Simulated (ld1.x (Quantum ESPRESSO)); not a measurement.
# Cd: generating and testing a PAW potential

Do these settings give a usable potential? It is generated, then checked for transferability, scattering, ghosts and hardness.

The numbers are computed with ld1.x (Quantum ESPRESSO) 7.5 (LDA (PW92), scalar-relativistic, spin-unpolarised reference atom).

### Step 1. Starting point

Typed settings, in words:

```
element                 : cadmium (Cd, Z = 48)
type                    : PAW
frozen core             : [Kr]
valence charge          : 12
reference configuration : 4d10 5s2 5p0
partial waves           : 5s (bound): rcut 2.15, rcutus 2.35 bohr; 5s channel at 4.3 Ry: rcut 2.15, rcutus 2.35 bohr; 5p (bound, empty): rcut 2.50, rcutus 3.35 bohr; 5p channel at 3 Ry: rcut 2.50, rcutus 3.35 bohr; 4d (bound): rcut 1.20, rcutus 1.60 bohr; 4d channel at 3.15 Ry: rcut 1.20, rcutus 1.60 bohr
local potential         : all-electron potential smoothed inside 1.25 bohr (lloc = -1)
core correction         : a·sin(br)/r model core inside 1.05 bohr
augmentation charge     : BESSEL, radius 0.90 bohr
```

The outer shells as boxes (Hund's rule for the drawing; the calculation is spin-unpolarised):

```
[Kr] core
4d [↑↓][↑↓][↑↓][↑↓][↑↓]
5s [↑↓]
5p [  ][  ][  ]
```

### Step 2. Generation

The input, Cd.in:

```
 &input
   title='Cd', zed=48., rel=1, dft='PW', iswitch=3,
   config='[Kr] 4d10 5s2 5p0',
   nld=3, rlderiv=3.65, eminld=-3.0, emaxld=5.0, deld=0.02
 /
 &inputp
   pseudotype=3, lpaw=.true., tm=.true., lloc=-1, rcloc=1.25,
   nlcc=.true., rcore=1.05,
   which_augfun='BESSEL', rmatch_augfun=0.90,
   file_pseudopw='Cd.UPF', file_wfcaegen='ae.wfc', file_wfcncgen='nc.wfc', file_beta='beta', file_chi='chi', file_wfcusgen='us.wfc'
 /
6
5S  1  0   2.00   0.00  2.15  2.35  0.0
5S  1  0   0.00   4.30  2.15  2.35  0.0
5P  2  1   0.00   0.00  2.50  3.35  0.0
5P  2  1   0.00   3.00  2.50  3.35  0.0
4D  3  2  10.00   0.00  1.20  1.60  0.0
4D  3  2   0.00   3.15  1.20  1.60  0.0
 &test
   configts(1)='4d10 5s2 5p0'
 /
```

Launch:

```
$ ld1.x < Cd.in > Cd.out
```

Output in Cd.out (without the banner and most projector matrices):

```text
     Program LD1 v.7.5
     --------------------------- All-electron run ----------------------------

     Cd
     scalar relativistic calculation

     atomic number is 48.00
     dft =PW   lsd =0 sic =0 latt =0  beta=0.20 tr2=1.0E-14
     Exchange-correlation= PW
                           (   1   4   0   0   0   0   0)
     mesh =1239 r(mesh) =  99.86297 a.u. xmin = -7.00 dx = 0.01250
     1 Ry =  13.60569312 eV, c = 137.03599908

     n l     nl                  e(Ry)          e(Ha)          e(eV)
     1 0     1S 1( 2.00)     -1947.2309      -973.6155    -26493.4263
     2 0     2S 1( 2.00)      -289.1565      -144.5783     -3934.1749
     2 1     2P 1( 6.00)      -259.6245      -129.8122     -3532.3707
     3 0     3S 1( 2.00)       -53.8558       -26.9279      -732.7459
     3 1     3P 1( 6.00)       -44.1678       -22.0839      -600.9339
     4 0     4S 1( 2.00)        -7.7794        -3.8897      -105.8447
     4 1     4P 1( 6.00)        -4.9236        -2.4618       -66.9889
     3 2     3D 1(10.00)       -28.9583       -14.4792      -393.9978
     4 2     4D 1(10.00)        -0.8745        -0.4373       -11.8986
     5 0     5S 1( 2.00)        -0.4377        -0.2188        -5.9551
     5 1     5P 1( 0.00)        -0.0974        -0.0487        -1.3257

     final scf error:  2.4E-15 reached in  26 iterations

     Etot =  -11179.222207 Ry,   -5589.611104 Ha, -152101.066705 eV

     Ekin =   11629.846639 Ry,    5814.923319 Ha,  158232.124437 eV
     Encl =  -27039.616943 Ry,  -13519.808471 Ha, -367892.730286 eV
     Eh   =    4528.955143 Ry,    2264.477571 Ha,   61619.573839 eV
     Exc  =    -298.407046 Ry,    -149.203523 Ha,   -4060.034694 eV

     normalization and overlap integrals

     s(1S/1S) =  1.000000  <r> =   0.0304  <r2> =    0.0013  r(max) =   0.0198
     s(2S/2S) =  1.000000  <r> =   0.1318  <r2> =    0.0205  r(max) =   0.1112
     s(2P/2P) =  1.000000  <r> =   0.1149  <r2> =    0.0161  r(max) =   0.0888
     s(3S/3S) =  1.000000  <r> =   0.3590  <r2> =    0.1474  r(max) =   0.3259
     s(3P/3P) =  1.000000  <r> =   0.3576  <r2> =    0.1484  r(max) =   0.3178
     s(4S/4S) =  1.000000  <r> =   0.8785  <r2> =    0.8751  r(max) =   0.7916
     s(4P/4P) =  1.000000  <r> =   0.9598  <r2> =    1.0568  r(max) =   0.8427
     s(3D/3D) =  1.000000  <r> =   0.3350  <r2> =    0.1335  r(max) =   0.2668
     s(4D/4D) =  1.000000  <r> =   1.2923  <r2> =    2.0439  r(max) =   0.9790
     s(5S/5S) =  1.000000  <r> =   2.8669  <r2> =    9.5132  r(max) =   2.3194
     s(5P/5P) =  1.000000  <r> =   4.3464  <r2> =   22.7000  r(max) =   3.2505

     ------------------------ End of All-electron run ------------------------

     --------------------- Generating PAW atomic setup --------------------

      Generating local potential from pseudized AE potential:
      Matching radius rcloc =   1.2500

      Local pseudo, rcloc= 1.257 Estimated cut-off energy=    16.01 Ry

      Computing core charge for nlcc:

       r > 1.06 : true rho core
       r < 1.06 : rho core = a sin(br)/r    a=  13.53  b=   2.38

      Integrated core pseudo-charge :   8.87
      Wfc-us  5S rcutus= 2.349  Estimated cut-off energy=     8.08 Ry
      Wfc-us  5S rcutus= 2.349  Estimated cut-off energy=    17.99 Ry
      Wfc-us  5P rcutus= 3.333  Estimated cut-off energy=     6.76 Ry
      Wfc-us  5P rcutus= 3.333  Estimated cut-off energy=     6.54 Ry
      Wfc-us  4D rcutus= 1.614  Estimated cut-off energy=    44.79 Ry
      Wfc-us  4D rcutus= 1.614  Estimated cut-off energy=    79.86 Ry

     Required augmentation: BESSEL   radius:    0.900000
     Suggested rho cutoff for augmentation: 120.35 Ry

     Estimated PAW energy = -371.646194 Ryd

     The PAW screened D coefficients
     1.48856     1.30915     0.00000     0.00000     0.00000     0.00000
     1.30915     1.52268     0.00000     0.00000     0.00000     0.00000
     0.00000     0.00000     0.29412     0.52693     0.00000     0.00000
     0.00000     0.00000     0.52693     1.08315     0.00000     0.00000
     0.00000     0.00000     0.00000     0.00000    -0.43891     0.40252
     0.00000     0.00000     0.00000     0.00000     0.40252    -1.07662

     The PAW descreened D coefficients (US)
    -1.60546    -1.00518     0.00000     0.00000     0.00000     0.00000
    -1.00518     0.35128     0.00000     0.00000     0.00000     0.00000
     0.00000     0.00000    -1.30539    -1.74233     0.00000     0.00000
     0.00000     0.00000    -1.74233    -3.25761     0.00000     0.00000
     0.00000     0.00000     0.00000     0.00000     5.12983    -0.75125
     0.00000     0.00000     0.00000     0.00000    -0.75125    -8.66817

     ------------------- End of pseudopotential generation -------------------

     [... the all-electron block is printed once more ...]


     Computing logarithmic derivative in   3.66039
     Computing logarithmic derivative in   3.66039
     Computing the partial wave expansion
     R is outside the sphere for l=    0 j= 0.00
     R is outside the sphere for l=    0 j= 0.00
     R is outside the sphere for l=    1 j= 0.00
     R is outside the sphere for l=    1 j= 0.00
     R is outside the sphere for l=    2 j= 0.00
     R is outside the sphere for l=    2 j= 0.00

     ---------------------- Testing the pseudopotential ----------------------

     Cd
     scalar relativistic calculation

     atomic number is 48.00   valence charge is 12.00
     dft = SLA  PW   NOGX NOGC   lsd =0 sic =0 latt =0  beta=0.20 tr2=1.0E-14
     mesh =1239 r(mesh) =  99.86297 xmin = -7.00 dx = 0.01250

     n l     nl             e AE (Ry)        e PS (Ry)    De AE-PS (Ry)
     3 2     4D   1(10.00)       -0.87453       -0.87454        0.00001
     1 0     5S   1( 2.00)       -0.43769       -0.43769        0.00000
     2 1     5P   1( 0.00)       -0.09743       -0.09743        0.00000

     eps = 2.3E-16  iter =  4

     Etot =  -11179.222207 Ry,   -5589.611104 Ha, -152101.066705 eV
     Etotps =  -371.646227 Ry,    -185.823113 Ha,   -5056.504514 eV

     Ekin =     188.328694 Ry,      94.164347 Ha,    2562.342421 eV
     Encl =    -349.279561 Ry,    -174.639781 Ha,   -4752.190526 eV
     Ehrt =      87.711668 Ry,      43.855834 Ha,    1193.378042 eV
     Ecxc =    -298.407028 Ry,    -149.203514 Ha,   -4060.034450 eV
     (Ecc =     -13.821244 Ry,      -6.910622 Ha,    -188.047610 eV)

     ---------------------- End of pseudopotential test ----------------------
```

Wall time 1.8 s (1 thread of Neoverse-V2, shared host). This counts the later configuration tests of the new file too.

All-electron and pseudo partial waves u(r) = r·R(r), from the program's wave files:

| r (bohr) | 5p AE | 5p PS |
| --- | --- | --- |
| 0.168 | 0.0503 | 0.0051 |
| 0.335 | 0.0809 | 0.0200 |
| 0.503 | -0.0818 | 0.0441 |
| 0.670 | -0.1770 | 0.0759 |
| 0.838 | -0.1716 | 0.1141 |
| 1.005 | -0.1048 | 0.1565 |
| 1.172 | -0.0136 | 0.2012 |
| 1.340 | 0.0811 | 0.2467 |
| 1.508 | 0.1683 | 0.2909 |
| 1.675 | 0.2437 | 0.3321 |
| 1.842 | 0.3071 | 0.3694 |
| 2.010 | 0.3594 | 0.4022 |
| 2.178 | 0.4014 | 0.4298 |
| 2.345 | 0.4341 | 0.4522 |
| 2.512 | 0.4590 | 0.4698 |
| 2.680 | 0.4774 | 0.4831 |
| 2.848 | 0.4899 | 0.4925 |
| 3.015 | 0.4976 | 0.4984 |
| 3.182 | 0.5011 | 0.5012 |
| 3.350 | 0.5012 | 0.5012 |
| 3.518 | 0.4982 | 0.4982 |
| 3.685 | 0.4928 | 0.4928 |
| 3.852 | 0.4853 | 0.4853 |
| 4.020 | 0.4761 | 0.4761 |
| 4.188 | 0.4654 | 0.4654 |
| 4.355 | 0.4537 | 0.4537 |

### Step 3. Configuration tests

The input, Cd.test.in:

```
 &input
   title='Cd', zed=48., rel=1, dft='PW', iswitch=2,
   config='[Kr] 4d10 5s2 5p0'
 /
 &test
   file_pseudo='Cd.UPF', nconf=10,
   configts(1)='4d10 5s2 5p0',
   configts(2)='4d10 5s1 5p0',
   configts(3)='4d10 5s0 5p0',
   configts(4)='4d9 5s0 5p0',
   configts(5)='4d9 5s2 5p1',
   configts(6)='4d10 5s1 5p1',
   configts(7)='4d10 5s0 5p2',
   configts(8)='4d9 5s2 5p0',
   configts(9)='4d10 5s1 5p0', lsdts(9)=1,
   configts(10)='4d9 5s0 5p0', lsdts(10)=1
 /
```

Launch:

```
$ ld1.x < Cd.test.in > Cd.test.out
```

Cd.test.out, the pseudopotential blocks, each with the warnings that came before it:

```text
     ---------------------- Testing the pseudopotential ----------------------

     Cd
     scalar relativistic calculation

     atomic number is 48.00   valence charge is 12.00
     dft =SLA  PW   NOGX NOGC   lsd =0 sic =0 latt =0  beta=0.20 tr2=1.0E-14
     mesh =1239 r(mesh) =  99.86297 xmin = -7.00 dx = 0.01250

     n l     nl             e AE (Ry)        e PS (Ry)    De AE-PS (Ry)
     3 2     4D   1(10.00)       -0.87453       -0.87454        0.00001
     1 0     5S   1( 2.00)       -0.43769       -0.43769        0.00000
     2 1     5P   1( 0.00)       -0.09743       -0.09743        0.00000

     eps = 2.3E-16  iter =  4

     Etot =  -11179.222207 Ry,   -5589.611104 Ha, -152101.066704 eV
     Etotps =  -371.646227 Ry,    -185.823113 Ha,   -5056.504514 eV

     Ekin =     188.328694 Ry,      94.164347 Ha,    2562.342421 eV
     Encl =    -349.279561 Ry,    -174.639781 Ha,   -4752.190526 eV
     Ehrt =      87.711668 Ry,      43.855834 Ha,    1193.378042 eV
     Ecxc =    -298.407028 Ry,    -149.203514 Ha,   -4060.034450 eV
     (Ecc =     -13.821244 Ry,      -6.910622 Ha,    -188.047610 eV)

     ---------------------- End of pseudopotential test ----------------------

     Warning: n=2, l=1 expected 0 nodes, found 1
     ---------------------- Testing the pseudopotential ----------------------

     Cd
     [...]
     n l     nl             e AE (Ry)        e PS (Ry)    De AE-PS (Ry)
     3 2     4D   1(10.00)       -1.52490       -1.57234        0.04744  !
     1 0     5S   1( 1.00)       -0.98867       -1.06512        0.07645  !
     2 1     5P   1( 0.00)       -0.55934       -0.55934        0.00000

     eps = 1.5E-16  iter = 39

     Etot =  -11178.515017 Ry,   -5589.257509 Ha, -152091.444898 eV
     Etotps =  -370.890534 Ry,    -185.445267 Ha,   -5046.222793 eV
     dEtot_ae =       0.707190 Ry
     dEtot_ps =       0.755693 Ry,   Delta E=      -0.048503 Ry

     [...]
     ---------------------- End of pseudopotential test ----------------------

     ---------------------- Testing the pseudopotential ----------------------

     Cd
     [...]
     n l     nl             e AE (Ry)        e PS (Ry)    De AE-PS (Ry)
     3 2     4D   1(10.00)       -2.25716       -2.37493        0.11777  !
     1 0     5S   1( 0.00)       -1.59135       -1.74006        0.14871  !
     2 1     5P   1( 0.00)       -1.08191       -1.08191        0.00000

     eps = 5.6E-15  iter = 20

     Etot =  -11177.227755 Ry,   -5588.613878 Ha, -152073.930805 eV
     Etotps =  -369.492277 Ry,    -184.746138 Ha,   -5027.198529 eV
     dEtot_ae =       1.994452 Ry
     dEtot_ps =       2.153950 Ry,   Delta E=      -0.159498 Ry

     [...]
     ---------------------- End of pseudopotential test ----------------------

     Warning: n=1, l=0 expected 0 nodes, found 1
     Warning: n=3, l=2 expected 0 nodes, found 1
     ---------------------- Testing the pseudopotential ----------------------

     Cd
     [...]
     n l     nl             e AE (Ry)        e PS (Ry)    De AE-PS (Ry)
     3 2     4D   1( 9.00)       -3.38539       -3.58898        0.20359  !
     1 0     5S   1( 0.00)       -2.39472       -2.39472        0.00000
     2 1     5P   1( 0.00)       -1.78761       -1.78761        0.00000

     eps = 6.4E-15  iter = 45

     Etot =  -11174.415625 Ry,   -5587.207812 Ha, -152035.669818 eV
     Etotps =  -366.520784 Ry,    -183.260392 Ha,   -4986.769304 eV
     dEtot_ae =       4.806582 Ry
     dEtot_ps =       5.125443 Ry,   Delta E=      -0.318861 Ry

     [...]
     ---------------------- End of pseudopotential test ----------------------
```

6 tests gave no usable energy difference (4d9 5s2 5p1; 4d10 5s1 5p1; 4d10 5s0 5p2; 4d9 5s2 5p0); the test run stopped with "negative rho".

Energies count from the reference configuration 4d10 5s2 5p0; the error is all-electron less pseudo. A star marks tests that logged a warning.

| valence configuration | charge | ΔE all-electron (eV) | error AE − PS (meV) |
| --- | --- | --- | --- |
| 4d10 5s1 5p0 * | +1 | 9.622 | -660 |
| 4d10 5s0 5p0 | +2 | 27.136 | -2170 |
| 4d9 5s0 5p0 * | +3 | 65.397 | -4338 |

### Step 4. Scattering by logarithmic derivatives

Taken from the files of the generation run. The phase is arctan(r·u′/u) with u = r·R, unwrapped, with energies in Ry. A pole is an energy at which the radial function vanishes at the test radius. The pseudo phase is shifted by a multiple of π to meet the all-electron one at the reference energy. Levels narrower than the energy grid can be missing from the poles. Left out: d, where the overlap operator is not positive , so their phases aren't trusted. The last column is the largest difference on the grid between −1 and +1 Ry.

```tsv
channel	radius (bohr)	reference (Ry)	poles AE	poles PS	window around the reference with phases within 0.05 rad (Ry)	largest difference near zero (rad)
s	3.66	-0.44	-0.03, 3.73	-0.03, 3.73	the whole range	0.001
p	3.66	-0.10	0.70, 4.63	0.70, 4.56	the whole range	0.002
```

Phases (rad) along the scan:

| E (Ry) | p AE | p PS | s AE | s PS |
| --- | --- | --- | --- | --- |
| -3.00 | 1.405 | 1.405 | 1.399 | 1.399 |
| -2.52 | 1.388 | 1.388 | 1.379 | 1.379 |
| -2.04 | 1.365 | 1.364 | 1.349 | 1.349 |
| -1.56 | 1.328 | 1.327 | 1.298 | 1.298 |
| -1.08 | 1.261 | 1.261 | 1.171 | 1.171 |
| -0.60 | 1.087 | 1.086 | 0.095 | 0.095 |
| -0.12 | -0.124 | -0.124 | -1.518 | -1.518 |
| 0.36 | -1.409 | -1.410 | -1.710 | -1.710 |
| 0.84 | -1.612 | -1.614 | -1.869 | -1.869 |
| 1.32 | -1.734 | -1.736 | -2.288 | -2.292 |
| 1.80 | -1.915 | -1.920 | -3.905 | -3.912 |
| 2.28 | -2.673 | -2.689 | -4.450 | -4.452 |
| 2.76 | -4.226 | -4.227 | -4.594 | -4.595 |
| 3.24 | -4.520 | -4.520 | -4.665 | -4.665 |
| 3.72 | -4.620 | -4.622 | -4.712 | -4.712 |
| 4.20 | -4.676 | -4.679 | -4.752 | -4.752 |
| 4.68 | -4.716 | -4.723 | -4.793 | -4.793 |

### Step 5. Plane-wave convergence, by spherical Bessel functions

A separate test, outside the generator: the pseudo-atom's Hamiltonian at the reference potential is diagonalised in spherical Bessel functions j_l(qr) that vanish at 20 bohr, with q² up to the cutoff.

No cutoffs are read. The overlap operator is not positive in d (lowest eigenvalue -12.498), so the test is not defined there. Ghost test: ghost states, bound below the all-electron valence or empty levels of the same l: s at -392.0 eV, p at -102.2 eV (d not tested).

### Step 6. Summary of results

```
                                                quantity                                                                          value
                                                 cutoffs                                                                 not determined
                                            bound ghosts                                               s at -392.02 eV, p at -102.20 eV
                            largest test error (AE − PS)  -4338 meV, for 4d9 5s0 5p0 (one of 2 tests with a warning) (6 tests unsolved)
largest phase difference near zero energy, channels read                                                                      0.002 rad
         lowest eigenvalue of the overlap (Bessel basis)                                                                    -12.498 (d)
```

What this shows: It has a bound ghost (s, p), a state that the atom doesn't have, and that rules the file out. The overlap operator is not positive definite in d, so a plane-wave run would break down once the basis is large enough. By total energies transferability is poor: the largest error is 4338 meV on 65.4 eV, for 4d9 5s0 5p0. That test lies far up in energy; among those under 40 eV, nearer to bonding, the largest error is 2170 meV. The test run broke off, so later configurations gave nothing; the verdict rests on few tests. No cutoffs are read. Near zero energy the phases of the channels with partial waves that could be evaluated agree within 0.002 rad. All of this concerns the isolated atom, not yet a solid.
